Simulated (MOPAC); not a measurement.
# C2H9FSi2 (SMILES CC[SiH](F)[SiH3]): PM7-HH

Aim: the vertical ionisation energy of C2H9FSi2 at PM7-HH, from 2 runs. 

The calculation is run with MOPAC 23.2.5.

8 further runs of the same task are left out: 1 that didn't finish, 7 set aside as unsound or not needed.

## Step 1: Starting point

The species is C2H9FSi2 (14 atoms), meant as a singlet with charge 0. SMILES: `CC[SiH](F)[SiH3]`. The shape was relaxed beforehand at PM7-HH. This is one conformer, not always the lowest.

Bond lengths: C1–C2 1.540 Å, C2–Si3 1.877 Å, Si3–F4 1.578 Å, Si3–Si5 2.203 Å, C1–H6 1.118 Å, C1–H7 1.116 Å, C1–H8 1.117 Å, C2–H9 1.130 Å, C2–H10 1.126 Å, Si3–H11 1.469 Å, Si5–H12 1.466 Å, Si5–H13 1.466 Å, Si5–H14 1.466 Å. Some angles: C1–C2–Si3 113.7°, C2–Si3–F4 108.5°, C2–Si3–Si5 113.1°, F4–Si3–Si5 106.4°, C1–C2–H9 107.9°, C1–C2–H10 108.0°, Si3–C2–H9 108.7°, Si3–C2–H10 110.5°, C2–C1–H6 108.6°, C2–C1–H7 112.1°.

## Step 2: The harmonic vibrations at PM7-HH

Input file job.mop:

```
PM7-HH FORCE THERMO AUX(PRECISION=9) THREADS=1
C2H9FSi2

C     -1.471888 +1     1.613847 +1     0.739302 +1
C     -0.136949 +1     0.859080 +1     0.601135 +1
Si    -0.221409 +1    -0.618137 +1    -0.553566 +1
F     -0.526319 +1    -0.098100 +1    -2.011924 +1
Si     1.676272 +1    -1.730743 +1    -0.672330 +1
H     -1.315475 +1     2.495285 +1     1.409575 +1
H     -2.267704 +1     0.978941 +1     1.195354 +1
H     -1.838741 +1     2.000881 +1    -0.242502 +1
H      0.632015 +1     1.584802 +1     0.203838 +1
H      0.190550 +1     0.537984 +1     1.630023 +1
H     -1.301122 +1    -1.506790 +1    -0.104096 +1
H      2.052114 +1    -2.282397 +1     0.632814 +1
H      2.761972 +1    -0.856084 +1    -1.125241 +1
H      1.556955 +1    -2.845333 +1    -1.617431 +1
```

Run with:

```bash
$ mopac job.mop
```

job.out:

```text
MOPAC v23.2.5
PM7-HH CALCULATION RESULTS

 *  PM7        - The PM7 Hamiltonian to be used
 *  FORCE      - FORCE CALCULATION SPECIFIED
 *  THREADS=1  - MULTI-THREADING NOT USED
 *  AUX        - OUTPUT AUXILIARY INFORMATION
 *  THERMO     - THERMODYNAMIC QUANTITIES TO BE CALCULATED
PM7-HH FORCE THERMO AUX(PRECISION=9) THREADS=1
 C2H9FSi2

   ATOM   CHEMICAL          X               Y               Z
  NUMBER   SYMBOL      (ANGSTROMS)     (ANGSTROMS)     (ANGSTROMS)

     1       C         -1.47188800  *   1.61384700  *   0.73930200  *
     2       C         -0.13694900  *   0.85908000  *   0.60113500  *
     3      Si         -0.22140900  *  -0.61813700  *  -0.55356600  *
[... 10 lines of this table left out ...]
    14       H          1.55695500  *  -2.84533300  *  -1.61743100  *

          CARTESIAN COORDINATES

    NO.       ATOM           X           Y           Z

     1         C         -1.4719      1.6138      0.7393
     2         C         -0.1369      0.8591      0.6011
     3        Si         -0.2214     -0.6181     -0.5536
[... 10 lines of this table left out ...]
    14         H          1.5570     -2.8453     -1.6174

           Empirical Formula: C2 H9 Si2 F  =    14 atoms

      MOLECULAR POINT GROUP   :   C1

      RHF CALCULATION, NO. OF DOUBLY OCCUPIED LEVELS = 16

          HEAT OF FORMATION =     -96.129617 KCALS/MOLE

          CARTESIAN COORDINATE DERIVATIVES

   NUMBER  ATOM         X            Y            Z

     1       C      0.001969    -0.001308     0.000930
     2       C     -0.006575     0.011073    -0.009648
     3      Si     -0.017354    -0.022263    -0.003568
[... 10 lines of this table left out ...]
    14       H     -0.006265    -0.017682    -0.004468

 DIPOLE           X         Y         Z       TOTAL
 POINT-CHG.     1.094    -1.548    -2.630     3.242
 HYBRID        -0.959    -0.021     1.145     1.494
 SUM            0.135    -1.569    -1.485     2.164

          GRADIENT NORM =   0.05455

          MOLECULAR WEIGHT =  108.26

          ROTATIONAL CONSTANTS IN CM(-1)

          A =    0.17062390   B =    0.05619556   C =    0.04619089

           PRINCIPAL MOMENTS OF INERTIA IN UNITS OF 10**(-40)*GRAM-CM**2

          A =      164.0611   B =      498.1310   C =      606.0232

          ORIENTATION OF MOLECULE IN FORCE CALCULATION

    NO.       ATOM         X         Y         Z

     1          C      -2.4471   -1.3723   -0.2023
     2          C      -0.9074   -1.3723   -0.2023
     3         Si      -0.1529    0.3462   -0.2023
[... 10 lines of this table left out ...]
    14          H       2.5762    1.6900   -0.2425

    FIRST DERIVATIVES WILL BE USED IN THE CALCULATION OF SECOND DERIVATIVES

          ESTIMATED TIME TO COMPLETE CALCULATION =        0.98 SECONDS

    FOR POINT-GROUP C1   THERE ARE   1 UNIQUE SYMMETRY FUNCTIONS.

 STEP:   1 TIME =     0.02 SECS, INTEGRAL =      0.02 TIME LEFT: 172799.97
 STEP:   2 TIME =     0.02 SECS, INTEGRAL =      0.03 TIME LEFT: 172799.96
 STEP:   3 TIME =     0.02 SECS, INTEGRAL =      0.05 TIME LEFT: 172799.94
 STEP:   4 TIME =     0.02 SECS, INTEGRAL =      0.06 TIME LEFT: 172799.93
 STEP:   5 TIME =     0.02 SECS, INTEGRAL =      0.08 TIME LEFT: 172799.91
 STEP:   6 TIME =     0.01 SECS, INTEGRAL =      0.09 TIME LEFT: 172799.90
 STEP:   7 TIME =     0.02 SECS, INTEGRAL =      0.11 TIME LEFT: 172799.88
 STEP:   8 TIME =     0.02 SECS, INTEGRAL =      0.13 TIME LEFT: 172799.86
 STEP:   9 TIME =     0.02 SECS, INTEGRAL =      0.15 TIME LEFT: 172799.84
 STEP:  10 TIME =     0.03 SECS, INTEGRAL =      0.18 TIME LEFT: 172799.81
 STEP:  11 TIME =     0.02 SECS, INTEGRAL =      0.20 TIME LEFT: 172799.79
 STEP:  12 TIME =     0.02 SECS, INTEGRAL =      0.23 TIME LEFT: 172799.76
 STEP:  13 TIME =     0.02 SECS, INTEGRAL =      0.25 TIME LEFT: 172799.74
 STEP:  14 TIME =     0.02 SECS, INTEGRAL =      0.27 TIME LEFT: 172799.72
 STEP:  15 TIME =     0.02 SECS, INTEGRAL =      0.28 TIME LEFT: 172799.71
 STEP:  16 TIME =     0.02 SECS, INTEGRAL =      0.30 TIME LEFT: 172799.69
 STEP:  17 TIME =     0.02 SECS, INTEGRAL =      0.31 TIME LEFT: 172799.68
 STEP:  18 TIME =     0.02 SECS, INTEGRAL =      0.33 TIME LEFT: 172799.66
 STEP:  19 TIME =     0.02 SECS, INTEGRAL =      0.35 TIME LEFT: 172799.64
 STEP:  20 TIME =     0.02 SECS, INTEGRAL =      0.37 TIME LEFT: 172799.62
 STEP:  21 TIME =     0.02 SECS, INTEGRAL =      0.39 TIME LEFT: 172799.59
 STEP:  22 TIME =     0.02 SECS, INTEGRAL =      0.42 TIME LEFT: 172799.57
 STEP:  23 TIME =     0.02 SECS, INTEGRAL =      0.44 TIME LEFT: 172799.55
 STEP:  24 TIME =     0.02 SECS, INTEGRAL =      0.46 TIME LEFT: 172799.53
 STEP:  25 TIME =     0.02 SECS, INTEGRAL =      0.47 TIME LEFT: 172799.52
 STEP:  26 TIME =     0.01 SECS, INTEGRAL =      0.48 TIME LEFT: 172799.50
 STEP:  27 TIME =     0.02 SECS, INTEGRAL =      0.50 TIME LEFT: 172799.49
 STEP:  28 TIME =     0.02 SECS, INTEGRAL =      0.52 TIME LEFT: 172799.47
 STEP:  29 TIME =     0.01 SECS, INTEGRAL =      0.53 TIME LEFT: 172799.46
 STEP:  30 TIME =     0.02 SECS, INTEGRAL =      0.54 TIME LEFT: 172799.45
 STEP:  31 TIME =     0.01 SECS, INTEGRAL =      0.55 TIME LEFT: 172799.43
 STEP:  32 TIME =     0.02 SECS, INTEGRAL =      0.57 TIME LEFT: 172799.42
 STEP:  33 TIME =     0.02 SECS, INTEGRAL =      0.59 TIME LEFT: 172799.40
 STEP:  34 TIME =     0.01 SECS, INTEGRAL =      0.60 TIME LEFT: 172799.39
 STEP:  35 TIME =     0.01 SECS, INTEGRAL =      0.61 TIME LEFT: 172799.38
 STEP:  36 TIME =     0.02 SECS, INTEGRAL =      0.62 TIME LEFT: 172799.36
 STEP:  37 TIME =     0.02 SECS, INTEGRAL =      0.64 TIME LEFT: 172799.35
 STEP:  38 TIME =     0.02 SECS, INTEGRAL =      0.66 TIME LEFT: 172799.33
 STEP:  39 TIME =     0.02 SECS, INTEGRAL =      0.67 TIME LEFT: 172799.32
[... 33 lines left out ...]
          HEAT OF FORMATION =     -96.129617 KCALS/MOLE
[... 55 lines left out ...]
           MASS-WEIGHTED COORDINATE ANALYSIS (NORMAL COORDINATES)
[... 55 lines left out ...]
 TRANSITION DIPOLE   0.0375         C  1 -- H  7         +14.9% (809.6%)     95.3%
[... 7 lines left out ...]
 TRANSITION DIPOLE   0.0257         Si 5 -- H 14         +30.1% (367.5%)      0.2%
[... 7 lines left out ...]
 TRANSITION DIPOLE   0.0775         C  1 -- H  6         +12.2% (281.8%)     50.8%
[... 7 lines left out ...]
 TRANSITION DIPOLE   0.1532         C  1 -- H  6         +19.1% (221.3%)     23.5%
[... 7 lines left out ...]
 TRANSITION DIPOLE   0.1270         C  1 -- H  8         +27.3% (276.3%)      5.6%
[... 7 lines left out ...]
 TRANSITION DIPOLE   0.1969         C  1 -- C  2         +13.4% (152.0%)      0.1%
[... 7 lines left out ...]
 TRANSITION DIPOLE   0.3744         C  1 -- H  8         +13.6% (155.4%)      0.0%
[... 7 lines left out ...]
 TRANSITION DIPOLE   0.1065         C  2 -- Si 3         +14.9% ( 77.7%)      0.8%
[... 7 lines left out ...]
 TRANSITION DIPOLE   0.1212         Si 5 -- H 12         +29.3% ( 78.0%)      8.7%
[... 7 lines left out ...]
 TRANSITION DIPOLE   0.1473         Si 5 -- H 12         +24.0% ( 70.9%)      3.4%
[... 7 lines left out ...]
 TRANSITION DIPOLE   0.5254         C  1 -- C  2         +17.6% ( 82.2%)      1.4%
[... 7 lines left out ...]
 TRANSITION DIPOLE   0.1597         C  2 -- H  9         +16.0% ( 50.4%)      0.6%
[... 7 lines left out ...]
 TRANSITION DIPOLE   0.4456         C  2 -- H 10         +13.8% ( 44.1%)      4.7%
[... 7 lines left out ...]
 TRANSITION DIPOLE   0.4977         C  2 -- H  9         +25.3% ( 71.0%)     18.9%
[... 7 lines left out ...]
 TRANSITION DIPOLE   0.5296         Si 5 -- H 12         +31.4% ( 48.8%)      0.9%
[... 7 lines left out ...]
 TRANSITION DIPOLE   0.1679         Si 5 -- H 13         +36.5% ( 48.9%)      1.4%
[... 7 lines left out ...]
 TRANSITION DIPOLE   0.2564         Si 5 -- H 13         +26.6% ( 41.4%)      3.9%
[... 7 lines left out ...]
 TRANSITION DIPOLE   2.3297         C  2 -- Si 3         +13.2% ( 46.5%)     14.0%
[... 7 lines left out ...]
 TRANSITION DIPOLE   0.1211         C  1 -- H  7         +23.1% ( 58.7%)      7.8%
[... 7 lines left out ...]
 TRANSITION DIPOLE   0.4731         C  1 -- H  7         +16.3% ( 54.5%)     16.3%
[... 7 lines left out ...]
 TRANSITION DIPOLE   0.2927         C  1 -- H  8         +11.7% ( 56.4%)      4.1%
[... 8 lines left out ...]
 TRANSITION DIPOLE   0.0831         C  2 -- H 10         +25.0% ( 58.2%)      9.6%
[... 7 lines left out ...]
 TRANSITION DIPOLE   0.3991         C  2 -- H 10         +38.9% ( 65.3%)      1.5%
[... 7 lines left out ...]
 TRANSITION DIPOLE   0.4016         C  2 -- H 10         +44.1% ( 59.0%)      2.4%
[... 5 lines left out ...]
 VIBRATION         25   25A           ATOM PAIR      ENERGY CONTRIBUTION    RADIAL
 FREQUENCY          1393.33         C  1 -- H  7         +44.7% ( 58.6%)      1.7%
 TRANSITION DIPOLE   0.5556         C  1 -- H  8         +40.4% ( 55.7%)      2.9%
 TRAVEL (Ang.)       0.3350         C  1 -- H  6          +8.2% ( 25.1%)     79.8%
 REDUCED MASS        0.4312         C  1 -- C  2          +4.4% ( 18.3%)      1.6%
 EFFECTIVE MASS      1.5907
 FORCE CONSTANT      0.4932

 VIBRATION         26   26A           ATOM PAIR      ENERGY CONTRIBUTION    RADIAL
 FREQUENCY          1400.77         C  1 -- H  6         +51.0% ( 61.6%)      0.0%
 TRANSITION DIPOLE   0.5020         C  1 -- H  8         +25.2% ( 43.3%)      9.7%
 TRAVEL (Ang.)       0.3440         C  1 -- H  7         +19.9% ( 38.5%)     16.3%
 REDUCED MASS        0.4067         C  1 -- C  2          +3.8% ( 16.8%)      0.2%
 EFFECTIVE MASS      1.4883
 FORCE CONSTANT      0.4702

 VIBRATION         27   27A           ATOM PAIR      ENERGY CONTRIBUTION    RADIAL
 FREQUENCY          1467.10         C  1 -- H  6         +33.8% ( 55.0%)      1.9%
 TRANSITION DIPOLE   0.7976         C  1 -- H  8         +29.3% ( 51.2%)      1.7%
 TRAVEL (Ang.)       0.3411         C  1 -- H  7         +29.0% ( 51.0%)      1.8%
 REDUCED MASS        0.3950         C  1 -- C  2          +4.2% ( 19.5%)     99.7%
 EFFECTIVE MASS      1.8562
 FORCE CONSTANT      0.5010

 VIBRATION         28   28A           ATOM PAIR      ENERGY CONTRIBUTION    RADIAL
 FREQUENCY          2280.64         Si 5 -- H 14         +62.0% ( 79.6%)     99.3%
 TRANSITION DIPOLE   0.1987         Si 5 -- H 13         +34.7% ( 59.5%)     96.8%
 TRAVEL (Ang.)       0.2389         Si 5 -- H 12          +2.9% ( 17.3%)     57.6%
 REDUCED MASS        0.5182         Si 3 -- H 11          +0.2% (  4.8%)     99.7%
 EFFECTIVE MASS      1.3959
 FORCE CONSTANT      1.5880

 VIBRATION         29   29A           ATOM PAIR      ENERGY CONTRIBUTION    RADIAL
 FREQUENCY          2281.87         Si 5 -- H 12         +58.7% ( 77.4%)     99.4%
 TRANSITION DIPOLE   0.1656         Si 5 -- H 13         +33.3% ( 58.3%)     96.3%
 TRAVEL (Ang.)       0.2494         Si 5 -- H 14          +7.6% ( 27.8%)     78.7%
 REDUCED MASS        0.4752         Si 3 -- H 11          +0.2% (  4.8%)     99.8%
 EFFECTIVE MASS      1.3928
 FORCE CONSTANT      1.4578

 VIBRATION         30   30A           ATOM PAIR      ENERGY CONTRIBUTION    RADIAL
 FREQUENCY          2294.00         Si 3 -- H 11         +98.7% ( 99.6%)    100.0%
 TRANSITION DIPOLE   0.3790         Si 5 -- H 12          +0.4% (  6.5%)     97.0%
 TRAVEL (Ang.)       0.1752         Si 5 -- H 14          +0.3% (  5.6%)     95.5%
 REDUCED MASS        0.9579         Si 3 -- Si 5          +0.2% (  4.1%)     13.4%
 EFFECTIVE MASS      1.3044
 FORCE CONSTANT      2.9699

 VIBRATION         31   31A           ATOM PAIR      ENERGY CONTRIBUTION    RADIAL
 FREQUENCY          2308.13         Si 5 -- H 12         +38.0% ( 60.6%)     98.4%
 TRANSITION DIPOLE   0.1523         Si 5 -- H 13         +31.7% ( 55.4%)     97.9%
 TRAVEL (Ang.)       0.2961         Si 5 -- H 14         +29.8% ( 53.7%)     97.6%
 REDUCED MASS        0.3331         Si 3 -- H 11          +0.3% (  5.8%)     98.3%
 EFFECTIVE MASS      1.1100
 FORCE CONSTANT      1.0456

 VIBRATION         32   32A           ATOM PAIR      ENERGY CONTRIBUTION    RADIAL
 FREQUENCY          2593.02         C  2 -- H  9         +47.4% ( 72.1%)     98.2%
 TRANSITION DIPOLE   0.4515         C  2 -- H 10         +43.9% ( 69.3%)     97.8%
 TRAVEL (Ang.)       0.2439         C  1 -- H  8          +3.5% ( 19.7%)     98.8%
 REDUCED MASS        0.4372         C  1 -- H  7          +3.4% ( 19.3%)     98.5%
 EFFECTIVE MASS      1.4426
 FORCE CONSTANT      1.7319

 VIBRATION         33   33A           ATOM PAIR      ENERGY CONTRIBUTION    RADIAL
 FREQUENCY          2638.03         C  1 -- H  6         +60.0% ( 80.5%)     99.3%
 TRANSITION DIPOLE   0.5180         C  1 -- H  8         +32.1% ( 58.9%)     95.6%
 TRAVEL (Ang.)       0.2324         C  1 -- H  7          +5.9% ( 25.2%)     68.6%
 REDUCED MASS        0.4733         C  2 -- H  9          +1.2% ( 11.2%)     99.1%
 EFFECTIVE MASS      1.4194
 FORCE CONSTANT      1.9408

 VIBRATION         34   34A           ATOM PAIR      ENERGY CONTRIBUTION    RADIAL
 FREQUENCY          2647.10         C  1 -- H  7         +56.6% ( 78.0%)     99.2%
 TRANSITION DIPOLE   0.7043         C  1 -- H  8         +31.4% ( 58.1%)     95.9%
 TRAVEL (Ang.)       0.2426         C  1 -- H  6          +4.9% ( 22.9%)     63.8%
 REDUCED MASS        0.4328         C  2 -- H 10          +3.5% ( 19.4%)     97.7%
 EFFECTIVE MASS      1.4493
 FORCE CONSTANT      1.7867

 VIBRATION         35   35A           ATOM PAIR      ENERGY CONTRIBUTION    RADIAL
 FREQUENCY          2730.00         C  2 -- H 10         +51.4% ( 69.5%)     98.3%
 TRANSITION DIPOLE   0.5655         C  2 -- H  9         +46.9% ( 66.4%)     97.8%
 TRAVEL (Ang.)       0.2280         C  1 -- H  6          +0.8% (  8.5%)     90.3%
 REDUCED MASS        0.4752         C  2 -- Si 3          +0.4% (  5.8%)     25.5%
 EFFECTIVE MASS      1.1995
 FORCE CONSTANT      2.0867

 VIBRATION         36   36A           ATOM PAIR      ENERGY CONTRIBUTION    RADIAL
 FREQUENCY          2843.59         C  1 -- H  6         +34.0% ( 54.5%)     97.8%
 TRANSITION DIPOLE   0.3742         C  1 -- H  7         +33.7% ( 54.3%)     97.9%
 TRAVEL (Ang.)       0.2689         C  1 -- H  8         +32.1% ( 53.0%)     97.8%
 REDUCED MASS        0.3279         C  1 -- C  2          +0.2% (  3.9%)     99.5%
 EFFECTIVE MASS      1.0987
 FORCE CONSTANT      1.5623

      SYMMETRY NUMBER FOR POINT-GROUP C1  =  1

          SYSTEM IS A GROUND STATE

 C2H9FSi2

          MOLECULE IS NOT LINEAR

          THERE ARE 36 GENUINE VIBRATIONS IN THIS SYSTEM
          THIS THERMODYNAMICS CALCULATION IS LIMITED TO
          MOLECULES WHICH HAVE NO INTERNAL ROTATIONS

                    CALCULATED THERMODYNAMIC PROPERTIES
                                          *
   TEMP. (K)   PARTITION FUNCTION   H.O.F.    ENTHALPY  HEAT CAPACITY ENTROPY
                                   KCAL/MOL   CAL/MOLE    CAL/K/MOL  CAL/K/MOL

 298.00  VIB.     0.2023D+03                  3629.7065    23.7122    22.7318
         ROT.     0.2510D+06                   888.2803     2.9808    27.6885
         INT.     0.5079D+08                  4517.9868    26.6930    50.4203
[... 127 lines of this table left out ...]
         TOT.                      -92.535    9593.2511    38.6411   100.6968

   *: NOTE: HEATS OF FORMATION ARE RELATIVE TO THE
            ELEMENTS IN THEIR STANDARD STATE AT 298K
              (=  Standard Enthalpy of Formation).

            Hvib:  Zero-point energy is not included.
                   frequencies of less than zero cm-1 are not included.
            Hrot = (3/2)RT
            Htra = (3/2)RT + pV = (5/2)RT

            Heat capacity is Cp, not Cv

           FORCE CONSTANT IN CARTESIAN COORDINATES (Millidynes/A)

    ATOM   CHEMICAL       X               Y               Z
   NUMBER   SYMBOL  FORCE CONSTANT  FORCE CONSTANT  FORCE CONSTANT

      1       C        6.475640        6.094208        6.287217
      2       C        6.086782        5.181478        5.877581
      3      Si        3.744044        4.686515        6.288355
[... 10 lines of this table left out ...]
     14       H        0.621467        2.651578        0.271283

 *                    *
 * JOB ENDED NORMALLY *
 *                    *

 TOTAL JOB TIME:             0.77 SECONDS

 == MOPAC DONE ==
```

It took 0.8 s on 1 thread of Intel Xeon Platinum 8259CL at 2.50GHz (Skylake/Cascade Lake), shared host.

(Continued in part 2 of 2.)
